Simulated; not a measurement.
# Bi: one candidate of a structure search, part 2 of 4

Where does this trial cell of Bi go when cell and atoms are let free, and does the end survive a random kick?

DFT PBE, scalar-relativistic, plane waves, PAW. The steps go on from the part before.

**5. Kicked and relaxed without symmetry**

Atoms are moved at random (σ = 0.15 Å a coordinate) and the cell is strained at random (σ = 1.5 % a component).

The input, input.yaml:

```yaml
crystal:
  lattice:
    - [-0.0381571508, 0.0128145669, 3.3272085593]
    - [8.4013251937, 0.0224887183, -0.0961181222]
    - [0.0449774365, 16.4211449353, 0.0645599622]
  atoms:
    - { symbol: Bi, position: [-0.0054824318, 0.1121493772, 0.1875570568] }
    - { symbol: Bi, position: [-0.0751508941, 0.1425297491, 0.6961733113] }
    - { symbol: Bi, position: [0.0015685093, 0.3690196916, 0.4391438217] }
    - { symbol: Bi, position: [0.0116001948, 0.3542158708, 0.9333563676] }
    - { symbol: Bi, position: [0.0169418226, 0.8994377907, 0.3230886834] }
    - { symbol: Bi, position: [0.0023385809, 0.8686061146, 0.8024431883] }
    - { symbol: Bi, position: [0.0113531446, 0.6255632828, 0.0568615149] }
    - { symbol: Bi, position: [-0.0175632615, 0.6265123568, 0.5641426748] }
    - { symbol: Bi, position: [0.0585398775, 0.0139546232, 0.0025860245] }
    - { symbol: Bi, position: [-0.0438032381, -0.0029111621, 0.5076377782] }
    - { symbol: Bi, position: [0.0290662795, 0.5112439789, 0.2423762235] }
    - { symbol: Bi, position: [0.0105914163, 0.4796783265, 0.7446333549] }
basis:
  ecutwfc: 420
kpoints:
  mp_grid: { grid: [6, 4, 2] }
hamiltonian:
  xc: pbe
scf:
  occupations: { method: gaussian, width: 0.2 }
  lower_state_search: "off"
output:
  forces: true
  stress: true
  eigenvalues: true
relax:
  adjacent_minimum: "off"
  f_tol: 0.025
  max_steps: 60
  cell: { stress_tol: 0.25 }
```

On the command line:

```sh
$ dft run input.yaml --threads 4 --pin off --max-ram 8192MiB --backend cpu --events-out ev --progress --plain --runs-dir out
```

The program printed:

```text
Warning: RAYON_NUM_THREADS=4 ignored (pool sized by the plan → 4); use --threads N
Engine: dft, aarch64-unknown-linux-gnu
Pseudopotentials: kind: paw
Pseudopotential: Bi, paw, valence charge 15, recommended cutoff 420 eV (normal), Bi.paw
Functional definition: PBE
  parameter kappa = 0.804
  parameter beta = 0.06672455060314922
  exchange = pbe_x(kappa = kappa, mu = beta*pi^2/3)
  correlation = pbe_c(beta = beta)
Crystal: 12 atoms, lattice volume = 458.949 Å³
Basis set: ecut = 420 eV, 8963 PW (Γ), exchange–correlation on 48×120×240 points (8 copies of the dense FFT grid, shifted against one another)
Bands: 108, of which v1, the nominal top of the filled ones, is band 90 counted from 1 (89 counted from 0)
Symmetry: 1 space group operations
Space group: P1 (ITA 1), of the structure as read, at distance tolerance 7.7e-5 Å
k-points: 28 of 48 (time reversal used)
Non-local potential: Bi, projectors of the file, l = 0: 2, l = 1: 2, l = 2: 2, l = 3: 2
PAW form: soft (Blöchl's): semilocal exchange-correlation on the pseudo side does not see the compensation charge
PAW one-centre angular grid: Bi, 590 points (default); XC on 64 Gauss nodes
Initial density: superposition of atomic densities (neutral atoms: chi_scale 0, normalization atom), corrected by the library's trained network
Initial wavefunctions: pseudopotential atomic-orbital guess
Functional: x = pbe(κ = 0.804, μ = 0.2195149727645171), c = pbe(β = 0.06672455060314922)
SCF iter   1: F=—  HF=-148756.709085 eV  |F-HF|=—  |Δ(HF+E_count)|=         —  Δρ=1.65e-3  dr2=4.17e-2  ethr=1.77e-3  ⟨swp⟩=6.6  Hψ=11201  notcnv=0
preconditioner: auto → LDOS  [metal: Δε(μ)=0.023 eV  Ē_g=19.425 eV  σ=0.200 eV  W_gap=0.06  n_scr=96 (ndim 8)  ℏωp=23.3 eV  f_vac=0.035  D(μ)=8.31/eV (n_scr^D=36)  β→1.0]
SCF iter   2: F=—  HF=-148756.707707 eV  |F-HF|=—  |Δ(HF+E_count)|=   1.38e-3  Δρ=5.71e-4  dr2=1.76e-3  ethr=2.32e-5  ⟨swp⟩=2.2  Hψ=4803  notcnv=0
SCF iter   3: F=—  HF=-148756.708246 eV  |F-HF|=—  |Δ(HF+E_count)|=   5.39e-4  Δρ=3.14e-4  dr2=7.56e-4  ethr=9.79e-7  ⟨swp⟩=2.1  Hψ=5311  notcnv=0
SCF iter   4: F=—  HF=-148756.708053 eV  |F-HF|=—  |Δ(HF+E_count)|=   1.93e-4  Δρ=9.06e-5  dr2=6.00e-5  ethr=4.20e-7  ⟨swp⟩=2.0  Hψ=5288  notcnv=0
SCF iter   5: F=—  HF=-148756.708012 eV  |F-HF|=—  |Δ(HF+E_count)|=   4.09e-5  Δρ=1.77e-5  dr2=3.11e-6  ethr=3.33e-8  ⟨swp⟩=2.0  Hψ=5246  notcnv=0
SCF iter   6: F=—  HF=-148756.708012 eV  |F-HF|=—  |Δ(HF+E_count)|=   1.80e-7  Δρ=8.41e-6  dr2=4.42e-7  ethr=1.73e-9  ⟨swp⟩=2.0  Hψ=5313  notcnv=0
SCF iter   7: F=-148756.708012 eV  HF=-148756.708012 eV  |F-HF|=1.05e-9  |Δ(HF+E_count)|=   1.21e-7  Δρ=1.52e-6  dr2=1.17e-8  ethr=5.56e-11  ⟨swp⟩=11.0  Hψ=16289  notcnv=0
SCF 1 converged in 7 iterations: F = -148756.708012 eV  dr2 = 1.17e-8
relax step   1: F+E_penalty+E_count = -148756.70801189 eV  Δ(F+E_penalty+E_count) = +0.000e0 eV  max|allowed force component| = 1.546e0 eV/Å  Δτ_max = 0.0000 Å  P = +0.843 GPa  Ω = 458.949 Å³  (7 SCF iters, dr2 threshold 1.00e-7 eV, accepted)
Crystal: 12 atoms, lattice volume = 462.293 Å³
Basis set: ecut = 420 eV, 9067 PW (Γ), exchange–correlation on 48×120×240 points (8 copies of the dense FFT grid, shifted against one another)
Initial density: handed on by an earlier stage of this run
Initial wavefunctions: those handed on with the density
iter 1 solved again at ethr=3.77e-5 eV; its pass at ethr=3.10e-3 eV (dr2=6.78e-2 eV) is discarded
SCF iter   1: F=—  HF=-148757.623647 eV  |F-HF|=—  |Δ(HF+E_count)|=         —  Δρ=3.20e-3  dr2=6.87e-2  ethr=3.77e-5  ⟨swp⟩=2.8  Hψ=17447  notcnv=0
preconditioner: auto → LDOS  [metal: Δε(μ)=0.008 eV  Ē_g=19.369 eV  σ=0.200 eV  W_gap=0.02  n_scr=92 (ndim 8)  ℏωp=23.2 eV  f_vac=0.039  D(μ)=5.86/eV (n_scr^D=24)  β→1.0]
SCF iter   2: F=—  HF=-148757.620502 eV  |F-HF|=—  |Δ(HF+E_count)|=   3.15e-3  Δρ=1.09e-3  dr2=8.77e-3  ethr=3.77e-5  ⟨swp⟩=2.0  Hψ=5470  notcnv=0
SCF iter   3: F=—  HF=-148757.619862 eV  |F-HF|=—  |Δ(HF+E_count)|=   6.40e-4  Δρ=7.48e-4  dr2=3.96e-3  ethr=4.87e-6  ⟨swp⟩=2.0  Hψ=5569  notcnv=0
SCF iter   4: F=—  HF=-148757.618789 eV  |F-HF|=—  |Δ(HF+E_count)|=   1.07e-3  Δρ=2.52e-4  dr2=4.63e-4  ethr=2.20e-6  ⟨swp⟩=2.0  Hψ=5135  notcnv=0
SCF iter   5: F=—  HF=-148757.618622 eV  |F-HF|=—  |Δ(HF+E_count)|=   1.66e-4  Δρ=5.86e-5  dr2=2.38e-5  ethr=2.57e-7  ⟨swp⟩=2.1  Hψ=5461  notcnv=0
SCF iter   6: F=-148757.618616 eV  HF=-148757.618617 eV  |F-HF|=3.04e-7  |Δ(HF+E_count)|=   5.69e-6  Δρ=1.01e-5  dr2=5.31e-7  ethr=6.67e-10  ⟨swp⟩=6.9  Hψ=17311  notcnv=0
SCF 2 converged in 6 iterations: F = -148757.618616 eV  dr2 = 5.31e-7
relax step   2: F+E_penalty+E_count = -148757.61861636 eV  Δ(F+E_penalty+E_count) = -9.106e-1 eV  max|allowed force component| = 3.547e-1 eV/Å  Δτ_max = 0.1948 Å  P = -0.547 GPa  Ω = 462.293 Å³  energy of the carried Pulay correction = -5.646e-4 eV  (6 SCF iters, dr2 threshold 1.20e-6 eV, accepted)
Crystal: 12 atoms, lattice volume = 459.479 Å³
Basis set: ecut = 420 eV, 8993 PW (Γ), exchange–correlation on 48×120×240 points (8 copies of the dense FFT grid, shifted against one another)
iter 1 solved again at ethr=1.34e-5 eV; its pass at ethr=3.10e-3 eV (dr2=2.41e-2 eV) is discarded
SCF iter   1: F=—  HF=-148757.726734 eV  |F-HF|=—  |Δ(HF+E_count)|=         —  Δρ=2.23e-3  dr2=2.45e-2  ethr=1.34e-5  ⟨swp⟩=1.7  Hψ=16236  notcnv=0
preconditioner: auto → LDOS  [metal: Δε(μ)=0.023 eV  Ē_g=19.404 eV  σ=0.200 eV  W_gap=0.06  n_scr=92 (ndim 8)  ℏωp=23.2 eV  f_vac=0.037  D(μ)=5.46/eV (n_scr^D=20)  β→1.0]
SCF iter   2: F=—  HF=-148757.727668 eV  |F-HF|=—  |Δ(HF+E_count)|=   9.34e-4  Δρ=7.03e-4  dr2=2.58e-3  ethr=1.34e-5  ⟨swp⟩=2.0  Hψ=5536  notcnv=0
SCF iter   3: F=—  HF=-148757.727500 eV  |F-HF|=—  |Δ(HF+E_count)|=   1.68e-4  Δρ=3.86e-4  dr2=8.31e-4  ethr=1.43e-6  ⟨swp⟩=2.0  Hψ=5561  notcnv=0
SCF iter   4: F=—  HF=-148757.727229 eV  |F-HF|=—  |Δ(HF+E_count)|=   2.71e-4  Δρ=1.26e-4  dr2=9.58e-5  ethr=4.62e-7  ⟨swp⟩=2.0  Hψ=5003  notcnv=0
SCF iter   5: F=—  HF=-148757.727200 eV  |F-HF|=—  |Δ(HF+E_count)|=   2.85e-5  Δρ=3.07e-5  dr2=6.42e-6  ethr=5.32e-8  ⟨swp⟩=2.0  Hψ=5540  notcnv=0
SCF iter   6: F=-148757.727199 eV  HF=-148757.727199 eV  |F-HF|=3.06e-8  |Δ(HF+E_count)|=   1.69e-6  Δρ=4.89e-6  dr2=1.01e-7  ethr=6.67e-10  ⟨swp⟩=8.1  Hψ=14667  notcnv=0
SCF 3 converged in 6 iterations: F = -148757.727199 eV  dr2 = 1.01e-7
relax step   3: F+E_penalty+E_count = -148757.72719862 eV  Δ(F+E_penalty+E_count) = -1.086e-1 eV  max|allowed force component| = 1.132e-1 eV/Å  Δτ_max = 0.2000 Å  P = -0.341 GPa  Ω = 459.479 Å³  energy of the carried Pulay correction = -8.971e-5 eV  (6 SCF iters, dr2 threshold 1.20e-6 eV, accepted)
[... 11 lines left out ...]
relax step   4: F+E_penalty+E_count = -148757.76407010 eV  Δ(F+E_penalty+E_count) = -3.687e-2 eV  max|allowed force component| = 3.471e-2 eV/Å  Δτ_max = 0.1789 Å  P = -0.168 GPa  Ω = 454.799 Å³  energy of the carried Pulay correction = +7.064e-4 eV  (6 SCF iters, dr2 threshold 8.01e-7 eV, accepted)
[... 11 lines left out ...]
relax step   5: F+E_penalty+E_count = -148757.80857782 eV  Δ(F+E_penalty+E_count) = -4.451e-2 eV  max|allowed force component| = 1.481e-1 eV/Å  Δτ_max = 0.1456 Å  P = -0.048 GPa  Ω = 450.502 Å³  energy of the carried Pulay correction = +1.445e-3 eV  (6 SCF iters, dr2 threshold 2.18e-7 eV, accepted)
[... 11 lines left out ...]
relax step   6: F+E_penalty+E_count = -148757.92672190 eV  Δ(F+E_penalty+E_count) = -1.181e-1 eV  max|allowed force component| = 1.662e-1 eV/Å  Δτ_max = 0.2000 Å  P = -0.140 GPa  Ω = 446.995 Å³  energy of the carried Pulay correction = +2.053e-3 eV  (6 SCF iters, dr2 threshold 1.20e-6 eV, accepted)
[... 10 lines left out ...]
relax step   7: F+E_penalty+E_count = -148757.95198670 eV  Δ(F+E_penalty+E_count) = -2.526e-2 eV  max|allowed force component| = 1.698e-1 eV/Å  Δτ_max = 0.0606 Å  P = -0.037 GPa  Ω = 445.098 Å³  energy of the carried Pulay correction = +2.383e-3 eV  (5 SCF iters, dr2 threshold 1.20e-6 eV, accepted)
[... 11 lines left out ...]
relax step   8: F+E_penalty+E_count = -148757.95796585 eV  Δ(F+E_penalty+E_count) = -5.979e-3 eV  max|allowed force component| = 2.510e-1 eV/Å  Δτ_max = 0.1944 Å  P = +0.456 GPa  Ω = 438.948 Å³  energy of the carried Pulay correction = +3.465e-3 eV  (6 SCF iters, dr2 threshold 1.20e-6 eV, accepted)
[... 11 lines left out ...]
relax step   9: F+E_penalty+E_count = -148758.00509164 eV  Δ(F+E_penalty+E_count) = -4.713e-2 eV  max|allowed force component| = 1.682e-2 eV/Å  Δτ_max = 0.1236 Å  P = -0.040 GPa  Ω = 443.553 Å³  energy of the carried Pulay correction = +2.654e-3 eV  (6 SCF iters, dr2 threshold 1.20e-6 eV, accepted)
Crystal: 12 atoms, lattice volume = 442.970 Å³
Basis set: ecut = 420 eV, 8691 PW (Γ), exchange–correlation on 48×120×240 points (8 copies of the dense FFT grid, shifted against one another)
iter 1 solved again at ethr=5.55e-7 eV; its pass at ethr=3.10e-3 eV (dr2=1.00e-3 eV) is discarded
SCF iter   1: F=—  HF=-148758.007139 eV  |F-HF|=—  |Δ(HF+E_count)|=         —  Δρ=4.38e-4  dr2=9.41e-4  ethr=5.55e-7  ⟨swp⟩=3.2  Hψ=15361  notcnv=0
preconditioner: auto → LDOS  [metal: Δε(μ)=0.089 eV  Ē_g=19.497 eV  σ=0.200 eV  W_gap=0.25  n_scr=92 (ndim 8)  ℏωp=23.7 eV  f_vac=0.040  D(μ)=3.46/eV (n_scr^D=16)  β→1.0]
SCF iter   2: F=—  HF=-148758.007231 eV  |F-HF|=—  |Δ(HF+E_count)|=   9.17e-5  Δρ=2.38e-4  dr2=3.26e-4  ethr=5.23e-7  ⟨swp⟩=2.0  Hψ=5548  notcnv=0
SCF iter   3: F=—  HF=-148758.007131 eV  |F-HF|=—  |Δ(HF+E_count)|=   1.00e-4  Δρ=6.40e-5  dr2=2.21e-5  ethr=1.81e-7  ⟨swp⟩=2.0  Hψ=5547  notcnv=0
SCF iter   4: F=—  HF=-148758.007090 eV  |F-HF|=—  |Δ(HF+E_count)|=   4.14e-5  Δρ=1.23e-5  dr2=9.37e-7  ethr=1.23e-8  ⟨swp⟩=2.0  Hψ=5540  notcnv=0
SCF iter   5: F=—  HF=-148758.007059 eV  |F-HF|=—  |Δ(HF+E_count)|=   3.02e-5  Δρ=4.02e-6  dr2=1.65e-7  ethr=5.21e-10  ⟨swp⟩=2.0  Hψ=5579  notcnv=0
SCF iter   6: F=-148758.007059 eV  HF=-148758.007059 eV  |F-HF|=1.02e-9  |Δ(HF+E_count)|=   1.16e-8  Δρ=7.94e-7  dr2=2.57e-9  ethr=1.67e-12  ⟨swp⟩=5.0  Hψ=14621  notcnv=0
SCF 10 converged in 6 iterations: F = -148758.007059 eV  dr2 = 2.57e-9
relax step  10: F+E_penalty+E_count = -148758.00705949 eV  Δ(F+E_penalty+E_count) = -1.968e-3 eV  max|allowed force component| = 2.170e-2 eV/Å  Δτ_max = 0.0507 Å  P = +0.007 GPa  Ω = 442.970 Å³  energy of the carried Pulay correction = +2.756e-3 eV  (6 SCF iters, accepted)
Crystal: 12 atoms, lattice volume = 442.489 Å³
Basis set: ecut = 420 eV, 8673 PW (Γ), exchange–correlation on 48×120×240 points (8 copies of the dense FFT grid, shifted against one another)
iter 1 solved again at ethr=3.95e-7 eV; its pass at ethr=3.10e-3 eV (dr2=7.10e-4 eV) is discarded
SCF iter   1: F=—  HF=-148758.008216 eV  |F-HF|=—  |Δ(HF+E_count)|=         —  Δρ=3.37e-4  dr2=5.30e-4  ethr=3.95e-7  ⟨swp⟩=3.2  Hψ=16506  notcnv=0
preconditioner: auto → LDOS  [metal: Δε(μ)=0.068 eV  Ē_g=19.500 eV  σ=0.200 eV  W_gap=0.19  n_scr=92 (ndim 8)  ℏωp=23.7 eV  f_vac=0.040  D(μ)=3.39/eV (n_scr^D=16)  β→1.0]
SCF iter   2: F=—  HF=-148758.008272 eV  |F-HF|=—  |Δ(HF+E_count)|=   5.61e-5  Δρ=1.60e-4  dr2=1.60e-4  ethr=2.95e-7  ⟨swp⟩=2.0  Hψ=5547  notcnv=0
SCF iter   3: F=—  HF=-148758.008227 eV  |F-HF|=—  |Δ(HF+E_count)|=   4.42e-5  Δρ=5.38e-5  dr2=1.81e-5  ethr=8.87e-8  ⟨swp⟩=2.0  Hψ=5549  notcnv=0
SCF iter   4: F=—  HF=-148758.008202 eV  |F-HF|=—  |Δ(HF+E_count)|=   2.58e-5  Δρ=1.25e-5  dr2=8.74e-7  ethr=1.01e-8  ⟨swp⟩=2.0  Hψ=5498  notcnv=0
SCF iter   5: F=—  HF=-148758.008169 eV  |F-HF|=—  |Δ(HF+E_count)|=   3.27e-5  Δρ=2.96e-6  dr2=8.27e-8  ethr=4.85e-10  ⟨swp⟩=2.0  Hψ=5551  notcnv=0
```

Run time: 9.7 min. Hardware: 4 threads of Arm Neoverse V1, shared host.

It was stopped at the time limit.

**6. The kicked end on a coarse mesh**

The end of the kicked run is made exact in the group found at a tolerance of 0.05 Å and reduced to its primitive cell.

The input, input.yaml:

```yaml
crystal:
  lattice:
    - [3.2111568357, 0.0, 0.0]
    - [0.0534644593, 8.4127697153, 0.0]
    - [0.0179293455, 0.0825233456, 16.3973409514]
  atoms:
    - { symbol: Bi, position: [0.0018713419, 0.4350684004, 0.0947325859] }
    - { symbol: Bi, position: [0.9747351338, 0.4654467265, 0.5980436623] }
    - { symbol: Bi, position: [0.997914266, 0.2272458948, 0.2781730522] }
    - { symbol: Bi, position: [0.9973458472, 0.2698631624, 0.7778095099] }
    - { symbol: Bi, position: [0.0026541528, 0.7301368376, 0.2221904901] }
    - { symbol: Bi, position: [0.002085734, 0.7727541052, 0.7218269478] }
    - { symbol: Bi, position: [0.9735649025, 0.9621087795, 0.9003289992] }
    - { symbol: Bi, position: [0.9979452874, 0.9315303303, 0.4056104229] }
    - { symbol: Bi, position: [0.9981286581, 0.5649315996, 0.9052674141] }
    - { symbol: Bi, position: [0.0252648662, 0.5345532735, 0.4019563377] }
    - { symbol: Bi, position: [0.0264350975, 0.0378912205, 0.0996710008] }
    - { symbol: Bi, position: [0.0020547126, 0.0684696697, 0.5943895771] }
basis:
  ecutwfc: 420
kpoints:
  mp_grid: { grid: [6, 2, 1] }
hamiltonian:
  xc: pbe
scf:
  occupations: { method: gaussian, width: 0.1 }
  lower_state_search: "off"
output:
  forces: true
  stress: true
  eigenvalues: true
```

On the command line:

```sh
$ dft run input.yaml --threads 4 --pin off --max-ram 8192MiB --backend cpu --events-out ev --progress --plain --runs-dir out
```

The program printed (excerpt; [...] marks lines left out):

```text
[...]
SCF converged after 7 iterations
Free energy (F): -148757.931932 eV
[...]
E sigma→0 (E₀):  -148757.910869 eV
Entropy (-TS):   -0.042127 eV (-3.511 meV/atom)
Fermi energy:    9.107447 eV
[...]
--- Forces (eV/Å), atoms counted from 1 ---
  atom   1  Bi     0.00114021     0.01146590    -0.03970264
  atom   2  Bi     0.02596774     0.05172679     0.01764063
  atom   3  Bi     0.00759316     0.04283443     0.01428604
[...]
  atom   5  Bi     0.00395112     0.01340157    -0.00626787
  atom   6  Bi    -0.00759316    -0.04283443    -0.01428604
  atom   7  Bi     0.02874748     0.05235413     0.07494731
  atom   8  Bi     0.00716184     0.00169713     0.06428544
[...]
--- Stress (GPa, compression-positive) ---
        0.540838       0.017875      -0.008070
        0.017875       0.328598      -0.071563
       -0.008070      -0.071563      -0.367748
  P = ⅓ Tr σ = 0.1672 GPa (1.672 kbar)
--- Band table (eV; the first three rows and the last of 8) ---
[...]
```

Wall time 7.2 s (4 threads of Arm Neoverse V1, shared host); peak memory 1.3 GiB.

Read-out: pressure 0.2 GPa, largest force 0.10 eV/Å, gap on this mesh none (metal). A guess like this is first relaxed loosely on the coarse mesh.

[end of part 2 of 4]
